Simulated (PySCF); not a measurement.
# RuI4−: ligand-field states, part 3 of 3

PySCF 2.14.0. Atoms count from 0. Earlier steps stand in the parts before.

## 8. Ligand-field states: state-averaged CASSCF (angle to the S4 axis at 80°) in water

Job settings and geometry (Å):

```
{"job": {"kind": "lf", "basis": {"metal": "x2c-TZVPall", "ligand": "x2c-SVPall"}, "nevpt": true, "solvent": "water", "reuse": true}, "charge": -1, "metal": "Ru", "open_shell": "d5"}
Ru     0.000000     0.000000     0.000000
I      1.824474     1.824474     0.454958
I     -1.824474    -1.824474     0.454958
I     -1.824474     1.824474    -0.454958
I      1.824474    -1.824474    -0.454958
```

Level: state-averaged CASSCF of the metal d shell, SC-NEVPT2 on the averaged canonical orbitals, state-interaction spin-orbit coupling.

Log:

```text
basis functions 207, electrons 257, active (5e, 5o)
start from the orbitals of the previous structure
stage 1: DIIS on the effective Fock matrix, level shift 0.30
cycle   1  E = -32973.8332678138  dE = -3.297e+04  max|g| = 9.743e+00
cycle   2  E = -32976.2098217256  dE = -2.377e+00  max|g| = 6.296e-01
cycle   3  E = -32976.4411619590  dE = -2.313e-01  max|g| = 2.331e-01
cycle   4  E = -32976.1311156788  dE =  3.100e-01  max|g| = 2.905e-01
cycle   5  E = -32976.1413979610  dE = -1.028e-02  max|g| = 2.544e-01
cycle   6  E = -32976.2045749576  dE = -6.318e-02  max|g| = 2.577e-01
cycle   7  E = -32976.3676159006  dE = -1.630e-01  max|g| = 2.836e-01
cycle   8  E = -32976.4540069354  dE = -8.639e-02  max|g| = 1.352e-01
cycle   9  E = -32976.4767412754  dE = -2.273e-02  max|g| = 1.167e-01
cycle  10  E = -32976.4915699736  dE = -1.483e-02  max|g| = 9.332e-02
cycle  11  E = -32976.4927885934  dE = -1.219e-03  max|g| = 5.917e-02
cycle  12  E = -32976.4812492503  dE =  1.154e-02  max|g| = 1.172e-01
cycle  13  E = -32976.4370263054  dE =  4.422e-02  max|g| = 2.151e-01
cycle  14  E = -32976.3379312658  dE =  9.910e-02  max|g| = 3.015e-01
cycle  15  E = -32976.2173508219  dE =  1.206e-01  max|g| = 4.103e-01
stage 2: quasi-Newton rotations from the point of smallest gradient
cycle  17  E = -32976.4973086029  dE = -4.520e-03  max|g| = 7.950e-02
cycle  18  E = -32976.5040973283  dE = -6.789e-03  max|g| = 2.029e-02
cycle  19  E = -32976.5046986017  dE = -6.013e-04  max|g| = 3.636e-03
cycle  20  E = -32976.5047410252  dE = -4.242e-05  max|g| = 1.150e-03
cycle  21  E = -32976.5047471898  dE = -6.165e-06  max|g| = 3.882e-04
cycle  22  E = -32976.5047475018  dE = -3.120e-07  max|g| = 9.491e-05
cycle  23  E = -32976.5047475482  dE = -4.643e-08  max|g| = 3.119e-05
cycle  24  E = -32976.5047475529  dE = -4.693e-09  max|g| = 1.519e-05
cycle  25  E = -32976.5047475542  dE = -1.317e-09  max|g| = 3.299e-06
converged average energy = -32976.5047475542

 mult deg   label        CASSCF/cm-1   NEVPT2/cm-1
   4   1   4B2                 0.0           0.0
   4   1   4A2             -2396.3        1581.5
   4   2   4E              -1557.3        5119.6
   2   2   2E               8518.7        9981.5
   2   1   2B1              7310.0       10423.7
   2   1   2A2              7462.8       10564.0
   2   1   2A1              8851.0       10745.7
   2   2   2E               7807.8       11093.1
   2   1   2B2              8681.9       11226.1
   2   1   2A2             13002.7       12978.8
   2   1   2B2             13380.8       13526.1
   6   1   6A1              -766.5       14330.1
   2   2   2E              10174.6       15878.9
   2   1   2A1             13051.7       17292.4
   2   1   2B1              8762.9       18949.3
   2   2   2E              14045.9       19783.8
   2   1   2B1             20187.8       24408.2
   4   1   4A1             14578.1       26470.2
   2   1   2A1             21059.0       26742.5
   4   2   4E              17545.0       26775.4
   4   1   4B1             17922.3       30042.1
   2   2   2E              24227.3       30597.6
   4   1   4B2             18921.1       30713.0
   4   1   4A1             18294.1       30949.3
   4   2   4E              19282.4       31738.5
   4   1   4A1             20406.6       32089.1
   2   2   2E              25082.0       33009.0
   4   1   4B1             23220.1       33134.3
   2   1   2B2             27254.1       34719.3
   2   1   2B1             27744.7       36244.5
   2   1   2A1             25671.7       37015.6
   2   1   2B2             25881.4       37073.4
   2   2   2E              28268.0       37194.0
   4   2   4E              24945.3       37697.5
   4   1   4A2             27875.2       37708.2
   2   1   2A1             28306.8       37815.6
   2   1   2B2             29317.2       38458.8
   2   1   2A2             29886.1       39084.6
   2   2   2E              32996.7       39753.6
   2   2   2E              30414.7       39890.8
   2   1   2B1             31789.2       40709.8
   2   1   2A1             33357.7       40888.2
   4   2   4E              30954.6       40955.2
   2   1   2B1             35296.9       41233.6
   2   1   2A1             36775.0       43508.4
   2   2   2E              36063.1       44729.8
   2   1   2A2             34850.4       44774.1
   4   1   4B1             33695.6       44801.3
   2   2   2E              33737.3       44908.1
   2   1   2A2             37548.5       45489.1
   2   1   2B2             33931.7       46630.3
   2   2   2E              40384.7       48319.2
   2   1   2B2             42189.1       49729.2
   2   2   2E              44223.1       51661.3
   2   1   2B1             43551.6       52682.6
   2   1   2A1             46609.3       55027.9
   4   2   4E              45339.9       55693.8
   4   1   4A2             42463.8       55907.4
   2   1   2B1             51142.7       58942.1
   2   1   2A2             50905.6       60077.8

spin-orbit levels / cm-1
      0.00  x2  4B2 0.97
     25.14  x2  4B2 0.97
   1541.09  x2  4A2 0.94 4E 0.04
   1556.06  x2  4A2 0.96
   4932.40  x2  4E 0.96
   5321.79  x2  4E 0.95 4A2 0.03
   5387.91  x2  4E 0.95
   5463.55  x2  4E 0.96
   9481.09  x2  2E 0.66 2A2 0.16 2A1 0.13
   9804.65  x2  2E 0.67 2B2 0.20 2B1 0.10
  10295.79  x2  2E 0.44 2A2 0.33 2A1 0.23
  10459.28  x2  2B1 0.57 2E 0.32 2B2 0.07
  11167.92  x2  2A2 0.35 2A1 0.32 2E 0.28
  11519.17  x2  2E 0.48 2B1 0.27 2E 0.15
  12028.08  x2  2B2 0.68 2E 0.16 2E 0.15
  12032.26  x2  2E 0.53 2A1 0.30 2A2 0.15
  13335.52  x2  2A2 0.90 2E 0.05
  13604.65  x2  2B2 0.86 2E 0.09
  14386.39  x2  6A1 0.99
  14451.14  x2  6A1 0.99
  14483.51  x2  6A1 1.00
  16142.35  x2  2E 0.95
  16296.02  x2  2E 0.84 2B2 0.09 2B1 0.05
  17464.93  x2  2A1 0.96
  19145.98  x2  2B1 0.69 2E 0.25 2E 0.05
  20162.09  x2  2E 0.73 2B1 0.25
  20269.82  x2  2E 0.96
  24672.58  x2  2B1 0.98
  26455.99  x2  4A1 0.92 4E 0.06
  26459.47  x2  4A1 0.69 4E 0.30
```

Run time: 62 s. Hardware: 1 thread of Intel Xeon Platinum 8488C, shared host; peak memory 0.69 GiB.

Warnings kept with the result: an active orbital is not mainly the metal shell.

An active orbital is only 59 % metal, under the run's own bar for a metal shell, so levels, ζ, ground spin and magnetism of this run may not be those of the metal's shell and are not read here.

## 9. Ligand-field states: state-averaged CASSCF (angle to the S4 axis at 90°) in water

Job settings and geometry (Å):

```
{"job": {"kind": "lf", "basis": {"metal": "x2c-TZVPall", "ligand": "x2c-SVPall"}, "nevpt": true, "solvent": "water", "reuse": true}, "charge": -1, "metal": "Ru", "open_shell": "d5"}
Ru     0.000000     0.000000     0.000000
I      1.852620     1.852620     0.000000
I     -1.852620    -1.852620     0.000000
I     -1.852620     1.852620     0.000000
I      1.852620    -1.852620     0.000000
```

With the program's defaults for keys left out, this is: state-averaged CASSCF of the metal d shell, SC-NEVPT2 on the averaged canonical orbitals, state-interaction spin-orbit coupling.

Log:

```text
basis functions 207, electrons 257, active (5e, 5o)
start from the orbitals of the previous structure
stage 1: DIIS on the effective Fock matrix, level shift 0.30
cycle   1  E = -32972.4804528130  dE = -3.297e+04  max|g| = 1.342e+01
cycle   2  E = -32975.6979492864  dE = -3.217e+00  max|g| = 5.616e-01
cycle   3  E = -32976.1544374879  dE = -4.565e-01  max|g| = 3.932e-01
cycle   4  E = -32975.9332691070  dE =  2.212e-01  max|g| = 3.926e-01
cycle   5  E = -32975.7846540528  dE =  1.486e-01  max|g| = 5.180e-01
cycle   6  E = -32975.7405097556  dE =  4.414e-02  max|g| = 5.833e-01
cycle   7  E = -32975.6473688111  dE =  9.314e-02  max|g| = 6.591e-01
cycle   8  E = -32975.4932304632  dE =  1.541e-01  max|g| = 7.496e-01
cycle   9  E = -32975.3402054864  dE =  1.530e-01  max|g| = 8.026e-01
cycle  10  E = -32975.3584752505  dE = -1.827e-02  max|g| = 7.809e-01
cycle  11  E = -32975.5503030949  dE = -1.918e-01  max|g| = 6.548e-01
cycle  12  E = -32975.7216301561  dE = -1.713e-01  max|g| = 5.360e-01
cycle  13  E = -32975.8800514470  dE = -1.584e-01  max|g| = 4.896e-01
cycle  14  E = -32976.2272087820  dE = -3.472e-01  max|g| = 3.155e-01
cycle  15  E = -32976.4110817357  dE = -1.839e-01  max|g| = 7.018e-02
stage 2: quasi-Newton rotations from the point of smallest gradient
cycle  17  E = -32976.4627682294  dE = -5.169e-02  max|g| = 3.714e-02
cycle  18  E = -32976.4759310876  dE = -1.316e-02  max|g| = 8.484e-02
cycle  21  E = -32976.4857196247  dE = -9.789e-03  max|g| = 1.676e-02
cycle  22  E = -32976.4871189268  dE = -1.399e-03  max|g| = 5.355e-03
cycle  23  E = -32976.4874033634  dE = -2.844e-04  max|g| = 2.874e-03
cycle  24  E = -32976.4874528154  dE = -4.945e-05  max|g| = 9.592e-04
cycle  25  E = -32976.4874600979  dE = -7.282e-06  max|g| = 4.231e-04
cycle  26  E = -32976.4874612958  dE = -1.198e-06  max|g| = 2.641e-04
cycle  27  E = -32976.4874615314  dE = -2.356e-07  max|g| = 1.078e-04
cycle  28  E = -32976.4874615709  dE = -3.958e-08  max|g| = 3.432e-05
cycle  29  E = -32976.4874615765  dE = -5.515e-09  max|g| = 1.295e-05
cycle  30  E = -32976.4874615773  dE = -8.731e-10  max|g| = 4.559e-06
converged average energy = -32976.4874615773

 mult deg   label        CASSCF/cm-1   NEVPT2/cm-1
   4   1   4B1g                0.0           0.0
   4   1   4A2g            -2527.2        2850.9
   4   2   4Eg             -2374.7        5077.1
   2   2   2Eg              9233.1        8533.1
   2   1   2A2g             7784.3       12029.0
   2   1   2B1g             8959.1       12461.0
   2   1   2B2g             7917.8       12469.3
   2   1   2A1g             9286.7       12557.6
   2   1   2A2g            13478.7       13670.2
   2   1   2B1g            13949.3       14355.8
   2   2   2Eg              7582.3       15499.1
   2   2   2Eg              9561.7       15896.7
   2   1   2A1g            12382.8       16632.8
   6   1   6A1g             1653.0       18451.4
   2   1   2B2g             7555.5       19077.7
   2   2   2Eg             14102.4       20364.7
   2   1   2B2g            21526.8       25624.4
   2   1   2A1g            22287.6       27860.6
   4   1   4A1g            16495.6       30139.0
   2   2   2Eg             25479.2       31021.6
   4   2   4Eg             20811.1       32043.4
   4   1   4B2g            20533.6       34055.5
   4   1   4A1g            21103.8       35477.2
   4   1   4B1g            21999.9       35611.6
   4   2   4Eg             21455.2       35916.6
   4   1   4A1g            22781.1       36264.0
   4   1   4B2g            25812.6       36949.0
   2   2   2Eg             28095.8       38254.7
   2   1   2B2g            29965.4       40050.5
   2   1   2A1g            28342.6       41327.4
   2   1   2B1g            28739.5       41773.3
   2   1   2B1g            30485.6       42069.0
   2   1   2A1g            30585.0       42110.9
   2   2   2Eg             30474.9       42369.2
   4   2   4Eg             28041.9       42603.1
   2   2   2Eg             35103.7       42710.6
   4   1   4A2g            31342.3       42861.7
   2   1   2A2g            32479.5       42869.3
   2   2   2Eg             32496.7       43112.8
   2   1   2B1g            32079.3       44070.3
   2   1   2A1g            35155.0       44542.5
   2   1   2B2g            34265.3       44724.1
   2   1   2B2g            38017.9       45130.8
   4   2   4Eg             34200.0       45566.4
   2   1   2A1g            39320.6       47356.7
   2   1   2B1g            36131.3       47728.8
   2   2   2Eg             36546.7       49584.8
   2   1   2A2g            38472.6       50066.3
   2   1   2A2g            40918.6       50777.1
   2   2   2Eg             38960.4       51026.3
   4   1   4B2g            37410.9       51159.2
   2   2   2Eg             43655.1       52926.7
   2   1   2B1g            45955.4       54755.8
   2   2   2Eg             47891.0       56521.1
   2   1   2B2g            47075.5       58683.2
   2   1   2A1g            50749.6       61712.6
   4   1   4A2g            47525.4       62718.1
   4   2   4Eg             52659.1       64485.0
   2   1   2A2g            55604.8       65155.4
   2   2   2Eg             56427.3       68135.7

spin-orbit levels / cm-1
      0.00  x2  4B1g 0.96
     50.65  x2  4B1g 0.97
   2653.82  x2  4A2g 0.85 4Eg 0.13
   2780.70  x2  4A2g 0.94 4Eg 0.03
   4830.19  x2  4Eg 0.94 4A2g 0.04
   5360.65  x2  4Eg 0.89 4A2g 0.09
   5560.05  x2  4Eg 0.96
   5569.73  x2  4Eg 0.93
   8309.88  x2  2Eg 0.92
   9146.38  x2  2Eg 0.93
  12017.25  x2  2A2g 0.89 2A1g 0.05
  12549.21  x2  2B1g 0.90 2Eg 0.07
  12800.53  x2  2B2g 0.93
  12873.09  x2  2A1g 0.85 2A2g 0.05 2Eg 0.05
  14025.99  x2  2A2g 0.92
  14391.01  x2  2B1g 0.80 2Eg 0.15
  15837.19  x2  2Eg 0.90 2B1g 0.06
  15900.84  x2  2Eg 0.65 2Eg 0.17 2A1g 0.08
  16359.37  x2  2Eg 0.76 2Eg 0.16 2A2g 0.03
  16459.08  x2  2Eg 0.78 2B1g 0.16 2B2g 0.04
  16978.30  x2  2A1g 0.86 2Eg 0.10
  18547.60  x2  6A1g 0.99
  18605.78  x2  6A1g 0.99
  18634.75  x2  6A1g 1.00
  19554.48  x2  2B2g 0.82 2Eg 0.09 2Eg 0.05
  20610.30  x2  2Eg 0.87 2B2g 0.10
  21027.45  x2  2Eg 0.97
  25947.85  x2  2B2g 0.98
  28231.97  x2  2A1g 0.98
  30167.93  x2  4A1g 0.96
```

Wall time 70 s (1 thread of Intel Xeon Platinum 8488C, shared host); peak memory 0.69 GiB.

Warnings kept with the result: an active orbital is not mainly the metal shell.

An active orbital is only 59 % metal, under the run's own bar for a metal shell, so levels, ζ, ground spin and magnetism of this run may not be those of the metal's shell and are not read here.

## 10. The runs side by side

From the NEVPT2 states (cm⁻¹; the spread is that of the fitted one-electron ligand-field levels):

| step | setting | ground state | next state | orbital spread | Racah B | ζ | μ(eff), 300 K |
| --- | --- | --- | --- | --- | --- | --- | --- |
| 2 | as given | 6A1 | 2T2 at 2738 | 8502 | 469 | 513 | 5.86 |
| 3 | angle to the S4 axis at 45 | 2B2 | 2B1 at 5411 | 11794 | 465 | 517 | 2.11 |
| 4 | angle to the S4 axis at 50 | 2B2 | 6A1 at 877 | 9927 | 464 | 514 | 2.33 |
| 5 | angle to the S4 axis at 60 | 6A1 | 2E at 612 | 11931 | 473 | 516 | 5.27 |
| 6 | angle to the S4 axis at 65 | 4A2 | 2E at 529 | 17466 | 509 | 524 | 3.37 |
| 7 | angle to the S4 axis at 72 | 4A2 | 4B2 at 32 | 23640 | 537 | 551 | 3.91 |

## 11. Summary of results

What follows sums up all 3 parts.

| quantity | value |
| --- | --- |
| spin-orbit constant ζ (step 2, state-averaged CASSCF in water) | 513 cm⁻¹ |
| ground multiplicity, μ(eff) at 300 K (step 2, 4 donors at 2.62 Å) | 6, 5.86 μB |
| ground multiplicity, μ(eff) at 300 K (step 3, 4 donors at 2.62 Å) | 2, 2.11 μB |
| ground multiplicity, μ(eff) at 300 K (step 4, 4 donors at 2.62 Å) | 2, 2.33 μB |
| ground multiplicity, μ(eff) at 300 K (step 5, 4 donors at 2.62 Å) | 6, 5.27 μB |
| ground multiplicity, μ(eff) at 300 K (step 6, 4 donors at 2.62 Å) | 4, 3.37 μB |
| ground multiplicity, μ(eff) at 300 K (step 7, 4 donors at 2.62 Å) | 4, 3.91 μB |

**Reading.** In step 2 ζ is 44 % of the free ion's 1163 cm⁻¹: an effective value, diluted by mixing with the ligands. In step 2, χT goes from 2.18 at 2 K to 4.29 cm³ K/mol at 300 K, as higher levels fill or mix in. In step 3 the ground spin is not settled: NEVPT2 puts multiplicity 2 lowest, 5652 cm⁻¹ below multiplicity 6, and CASSCF favours 6. In step 4 the ground spin is not settled: NEVPT2 puts multiplicity 2 lowest, 877 cm⁻¹ below multiplicity 6, and CASSCF favours 6. In step 5 the ground spin is not settled: NEVPT2 puts multiplicity 6 lowest, 612 cm⁻¹ below multiplicity 2, within the method's error. In step 6 the ground spin is not settled: NEVPT2 puts multiplicity 4 lowest, 529 cm⁻¹ below multiplicity 2, and CASSCF favours 6. In step 7 the ground spin is not settled: NEVPT2 puts multiplicity 4 lowest, 2584 cm⁻¹ below multiplicity 2, and CASSCF favours 6. Steps 8, 9 are set aside: its active space failed the test for the metal's shell. The spread of the ligand-field levels runs from 8502 cm⁻¹ (as given) to 23640 cm⁻¹ (angle to the S4 axis at 72); μ(eff) at 300 K: 2.11 to 5.86 μB; the ground multiplicity changes (6, 2, 4). The bonding is strongly covalent, and an active space of the metal's shell alone is small for it, so these values are rough.
